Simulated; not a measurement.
# Pu⁶⁷⁺ in [Ar] 3d8 4f1: an all-electron calculation

One table from this session's results is given with a row withheld; the runs are named, their logs left out.

Method: scalar-relativistic Kohn-Sham, LDA (Slater exchange, Perdew-Zunger correlation), spin-polarised, spherical densities, finite nucleus; open shells are filled with parallel spins first. Code: a radial shooting solver on a logarithmic mesh, Libxc functionals.

## Starting point

```
element            : plutonium (Z = 94)
charge             : +67
electrons          : 27
configuration      : [Ar] 3d8 4f1
nuclear rms radius : 5.8948 fm
```

The outer shells:

Pu⁶⁷⁺
```
[Ar] core
3d [↑↓][↑↓][↑↓][↑ ][↑ ]
4f [↑ ][  ][  ][  ][  ][  ][  ]
```

The first run:

Settings of this run:

```text
Z 94
configuration [Ar] 3d8 4f1
relativity scalar-relativistic
functional lda,pz
spin polarised
nucleus finite rms 5.8948 fm
c 137.035999084
```

Started as:

```bash
python run_ks.py task.json out
```

This one command runs every case of the session in turn.

One table of the session follows, with a row left open; its other results are not shown here.

It belongs to the step «Shells». Sizes of the orbitals, from the radial functions (bohr):

```
  level      <r>  outermost maximum (interpolated)  90 % within  nodes
  1s up  0.01323                           0.00782       0.0246      0
1s down  0.01323                           0.00782       0.0246      0
  2s up  0.05535                            0.0467       0.0865      1
2s down  0.05534                            0.0467       0.0865      1
  2p up        ?                                 ?            ?      ?
2p down  0.05176                            0.0401       0.0847      0
  3s up   0.1396                             0.130        0.204      2
3s down   0.1396                             0.130        0.204      2
  3p up   0.1428                             0.133        0.213      1
3p down   0.1428                             0.133        0.213      1
  3d up   0.1287                             0.108        0.197      0
3d down   0.1288                             0.108        0.197      0
  4f up   0.2485                             0.219        0.363      0
4f down   0.2486                             0.219        0.363      0
```

Q: Estimate the row for 2p up from the others.

**Answer.** <r>: 0.05178; outermost maximum (interpolated): 0.0401; 90 % within: 0.0847; nodes: 0. In the column «<r>» it lies between 2p down (0.05176) and 2s down (0.05534).

Run time: the run behind this needed 0.2 s of wall time on one thread (processor not recorded).
